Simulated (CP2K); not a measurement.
**C2H7FSi2 (SMILES F[C@@H]1C[Si@@H]1[SiH3]): GFN1-xTB**

Aim: the energy change on altering one bond length of C2H7FSi2 at GFN1-xTB, from 2 runs. 

Program for the calculation: CP2K 2026.2.

1 further run of the same task is left out (set aside as unsound or not needed).

## Step 1: The system as given

The species is C2H7FSi2 (12 atoms), meant as a singlet with charge 0. SMILES: `F[C@@H]1C[Si@@H]1[SiH3]`. The shape is that of a GFN2-xTB optimisation.

Bond lengths: F1–C2 1.380 Å, C2–C3 1.518 Å, C2–Si4 1.906 Å, C3–Si4 1.899 Å, Si4–Si5 2.295 Å, C2–H6 1.084 Å, C3–H7 1.081 Å, C3–H8 1.081 Å, Si4–H9 1.463 Å, Si5–H10 1.467 Å, Si5–H11 1.464 Å, Si5–H12 1.464 Å. Some angles: F1–C2–C3 114.8°, F1–C2–Si4 118.1°, C3–C2–Si4 66.3°, C2–C3–Si4 66.7°, C2–Si4–C3 47.0°, C2–Si4–Si5 117.4°, C3–Si4–Si5 119.3°, F1–C2–H6 108.1°, C3–C2–H6 118.0°, Si4–C2–H6 125.8°.

## Step 2: Energy and gradient at GFN1-xTB

Input file gas.inp:

```
&FORCE_EVAL
   METHOD Quickstep
   &DFT
      &QS
         METHOD XTB
         EPS_DEFAULT 1.0E-10
         &XTB
            GFN_TYPE 1
            CHECK_ATOMIC_CHARGES F
         &END XTB
      &END QS
      ! isolated system
      &POISSON
         PERIODIC NONE
         POISSON_SOLVER ANALYTIC
      &END POISSON
      ! SCF settings
      &SCF
         SCF_GUESS ATOMIC
         EPS_SCF 1.0E-07
         MAX_SCF 50
         &OT
            MINIMIZER CG
            PRECONDITIONER FULL_ALL
         &END OT
         &OUTER_SCF
            EPS_SCF 1.0E-07
            MAX_SCF 5
         &END OUTER_SCF
      &END SCF
      &PRINT
         &MOMENTS
            PERIODIC F
            REFERENCE COM
            MAX_MOMENT 1
         &END MOMENTS
         &MO_CUBES
            NLUMO 1
            NHOMO -1
            WRITE_CUBE F
         &END MO_CUBES
         &HIRSHFELD OFF
         &END HIRSHFELD
      &END PRINT
   &END DFT
   &SUBSYS
      ! box in angstrom
      &CELL
         ABC 16.9 14.9 16.9
         PERIODIC NONE
      &END CELL
      &COORD
         UNIT bohr
         F      3.9547432     0.9512314    -0.7633171
         C      2.4274099     1.1308877     1.3416867
         C      1.4477759    -1.3759285     2.3321677
         Si    -1.1210233     0.6875391     0.9090339
         Si    -2.5511870    -0.1623653    -3.0960328
         H      3.3236125     2.4054702     2.6726775
         H      1.6225755    -1.6463672     4.3484866
         H      2.1026416    -3.0102392     1.2944057
         H     -2.4366696     2.0770547     2.9051705
         H     -5.3067100    -0.4354496    -2.9832728
         H     -1.9753685     1.8888002    -4.8612638
         H     -1.4878003    -2.5105956    -4.0997608
      &END COORD
      &TOPOLOGY
         &CENTER_COORDINATES
         &END CENTER_COORDINATES
      &END TOPOLOGY
   &END SUBSYS
   ! extra output
   &PRINT
      &FORCES ON
      &END FORCES
   &END PRINT
&END FORCE_EVAL

&GLOBAL
   PROJECT_NAME gas
   RUN_TYPE ENERGY_FORCE
   PRINT_LEVEL MEDIUM
&END GLOBAL
```

Launch:

```sh
$ OMP_NUM_THREADS=1 cp2k.psmp -i gas.inp > gas.out 2>&1
```

Standard output:

```text
CP2K| version string:                                       CP2K version 2026.2
[...]
 GLOBAL| Method name                                                        CP2K
[...]
 GLOBAL| Run type                                                   ENERGY_FORCE
[...]
                             - Atoms:                                         12
[...]
                             - Spherical basis functions:                     44
[...]
 Number of electrons:                                                         30
[...]
     1 OT CG       0.15E+00    0.0     0.03746345       -16.7300345530 -1.67E+01
[...]
    12 OT CG       0.11E+00    0.0     0.00000009       -16.7795939260 -2.09E-12
  *** SCF run converged in    12 steps ***
[...]
 TB_DIPOLE| Moment [Debye]         -2.10955157      -0.16055882       0.87889521
 TB_DIPOLE| Derivative [a.u.]       0.00000000       0.00000000       0.00000000
[...]
 ENERGY| Total FORCE_EVAL ( QS ) energy [hartree]            -16.779593926046896
 FORCES| Atomic forces [hartree/bohr]
 FORCES|   Atom     x               y               z               |f|
 FORCES|      1  3.46018085E-03 -4.41534903E-03 -1.10090054E-03   5.71665467E-03
 FORCES|      2 -6.65559191E-03  2.30909916E-02 -9.93820135E-03   2.60049734E-02
 FORCES|      3 -1.46046492E-02 -1.26070828E-02  3.01645216E-03   1.95277572E-02
 FORCES|      4  5.93245436E-03  2.16994537E-03  2.75388318E-03   6.89104855E-03
 FORCES|      5 -2.94811281E-03  9.82837436E-04  1.22733585E-03   3.34121114E-03
 FORCES|      6  6.41036082E-03 -4.45047801E-05  5.35210451E-03   8.35103163E-03
 FORCES|      7  5.08483219E-03 -2.55433925E-03  5.25612959E-03   7.74642277E-03
 FORCES|      8  5.59261478E-03 -4.49290407E-03 -4.05917731E-04   7.18528331E-03
 FORCES|      9 -7.17995054E-04 -1.07468922E-03 -1.12769383E-03   1.71527467E-03
 FORCES|     10  9.74341999E-04 -5.22768763E-04 -4.21416579E-03   4.35681338E-03
 FORCES|     11 -1.34977562E-03 -2.62921268E-03 -6.34431787E-04   3.02277310E-03
 FORCES|     12 -1.17866038E-03  2.09707626E-03 -1.84594256E-04   2.41268402E-03
 FORCES| Sum     9.95297594E-17  4.96998276E-16  4.51678625E-16
[...]
```

It took 0.51 s on 1 thread of Arm Neoverse V1, shared host.

## Step 3: The distorted shape at the same level

Input file mol.inp:

```
&GLOBAL
   PROJECT mol
   RUN_TYPE ENERGY_FORCE
   PRINT_LEVEL MEDIUM
&END GLOBAL
&FORCE_EVAL
   METHOD QS
   &DFT
      CHARGE 0
      MULTIPLICITY 1
      ! Quickstep
      &QS
         METHOD XTB
         EPS_DEFAULT 1.0E-10
         &XTB
            GFN_TYPE 1
            CHECK_ATOMIC_CHARGES F
         &END XTB
      &END QS
      &POISSON
         PERIODIC NONE
         POISSON_SOLVER ANALYTIC
      &END POISSON
      &SCF
         SCF_GUESS ATOMIC
         EPS_SCF 1.0E-07
         MAX_SCF 50
         &OT ON
            MINIMIZER CG
            PRECONDITIONER FULL_ALL
         &END OT
         &OUTER_SCF
            EPS_SCF 1.0E-07
            MAX_SCF 5
         &END OUTER_SCF
      &END SCF
      ! extra output
      &PRINT
         &MOMENTS
            PERIODIC F
            REFERENCE COM
            MAX_MOMENT 1
         &END MOMENTS
         &MO_CUBES
            NLUMO 1
            NHOMO -1
            WRITE_CUBE F
         &END MO_CUBES
         &HIRSHFELD OFF
         &END HIRSHFELD
      &END PRINT
   &END DFT
   ! structure
   &SUBSYS
      ! box in angstrom
      &CELL
         ABC [angstrom] 16.9 14.9 17.5
         PERIODIC NONE
      &END CELL
      &COORD
         UNIT bohr
         F      3.8498672     1.1134909    -1.9730744
         C      2.3225339     1.2931471     0.1319293
         C      1.3428999    -1.2136690     1.1224104
         Si    -1.2258994     0.8497985    -0.3007235
         Si    -2.6560630    -0.0001058    -4.3057901
         H      3.2187365     2.5677296     1.4629201
         H      1.6225755    -1.6463672     4.3484866
         H      1.9977655    -2.8479798     0.0846484
         H     -2.5415456     2.2393141     1.6954131
         H     -5.4115860    -0.2731901    -4.1930301
         H     -2.0802445     2.0510596    -6.0710211
         H     -1.5926763    -2.3483362    -5.3095181
      &END COORD
      &TOPOLOGY
         &CENTER_COORDINATES
         &END CENTER_COORDINATES
      &END TOPOLOGY
   &END SUBSYS
   &PRINT
      &FORCES ON
      &END FORCES
   &END PRINT
&END FORCE_EVAL
```

Launch:

```sh
$ OMP_NUM_THREADS=1 cp2k.psmp -i mol.inp -o mol.out
```

Standard output:

```text
CP2K| version string:                                       CP2K version 2026.2
[...]
 GLOBAL| Method name                                                        CP2K
[...]
 GLOBAL| Run type                                                   ENERGY_FORCE
[...]
                             - Atoms:                                         12
[...]
                             - Spherical basis functions:                     44
[...]
 Number of electrons:                                                         30
[...]
     1 OT CG       0.15E+00    0.0     0.03898893       -16.6430716488 -1.66E+01
[...]
    13 OT CG       0.14E+00    0.0     0.00000005       -16.6948484231 -7.28E-13
  *** SCF run converged in    13 steps ***
[...]
 TB_DIPOLE| Moment [Debye]         -2.21978774       0.00673204       0.52575392
 TB_DIPOLE| Derivative [a.u.]       0.00000000       0.00000000       0.00000000
[...]
 ENERGY| Total FORCE_EVAL ( QS ) energy [hartree]            -16.694848423054012
 FORCES| Atomic forces [hartree/bohr]
 FORCES|   Atom     x               y               z               |f|
 FORCES|      1  5.15154193E-03 -5.28352531E-03 -2.54589102E-04   7.38368739E-03
 FORCES|      2 -5.30531730E-03  1.52223245E-02 -2.93569507E-03   1.63854771E-02
 FORCES|      3 -1.16809226E-02 -1.01762899E-02  6.46106226E-02   6.64419550E-02
 FORCES|      4  8.27239482E-03 -2.42120899E-03  1.24932543E-02   1.51781478E-02
 FORCES|      5 -3.37788507E-03  4.27522639E-04  7.69599288E-04   3.49072574E-03
 FORCES|      6  5.00261129E-03  1.05904269E-03  4.26606701E-03   6.65935574E-03
 FORCES|      7 -3.43469631E-03  8.84635460E-03 -7.98130731E-02   8.03752559E-02
 FORCES|      8  7.52659478E-03 -5.94560297E-03  7.70304421E-03   1.23018988E-02
 FORCES|      9 -6.02879386E-04 -6.44838694E-04 -1.73523939E-03   1.94687859E-03
 FORCES|     10  8.94748771E-04 -5.54321499E-04 -4.25160158E-03   4.37995019E-03
 FORCES|     11 -1.24772993E-03 -2.58608095E-03 -5.43695002E-04   2.92237043E-03
 FORCES|     12 -1.19846096E-03  2.05662391E-03 -3.08694143E-04   2.40027137E-03
 FORCES| Sum    -5.31259065E-17 -1.66533454E-16 -3.81097064E-17
[...]
```

Run time: 0.57 s. Hardware: 1 thread of Arm Neoverse V1, shared host.

## Step 4: Outcome

Level: GFN1-xTB.

| quantity | value |
| --- | --- |
| first shape: total energy | -16.77959 Eh |
| first shape: dipole moment (from atomic charges alone) | 2.29 D |
| first shape: HOMO energy | -10.74 eV |
| first shape: dispersion energy | -11.00 kJ/mol |
| first shape: largest force on an atom | 1.337 eV/Å |
| distorted shape: total energy | -16.69485 Eh |
| distorted shape: dipole moment (from atomic charges alone) | 2.28 D |
| distorted shape: HOMO energy | -10.79 eV |
| distorted shape: dispersion energy | -11.81 kJ/mol |
| distorted shape: largest force on an atom | 4.133 eV/Å |
| energy change with the C3–H7 bond stretched from 1.081 to 1.729 Å | 2.306 eV |

What this shows: One bond (distorted shape) is far stretched, which a spin-restricted single reference describes badly. With the C3–H7 bond stretched from 1.081 to 1.729 Å the energy rises by 2.31 eV (53 kcal/mol). The first shape isn't relaxed at this level, so the change isn't measured from a minimum. A restricted reference can't describe the breaking bond well at this length. The largest force (first shape) is 1.34 eV/Å: the shape isn't a stationary point for this species at this level. The dipole (first shape) comes from point charges on the atoms alone, without atomic dipoles, so it is partial. The dipole (distorted shape) comes from point charges on the atoms alone, without atomic dipoles, so it is partial.
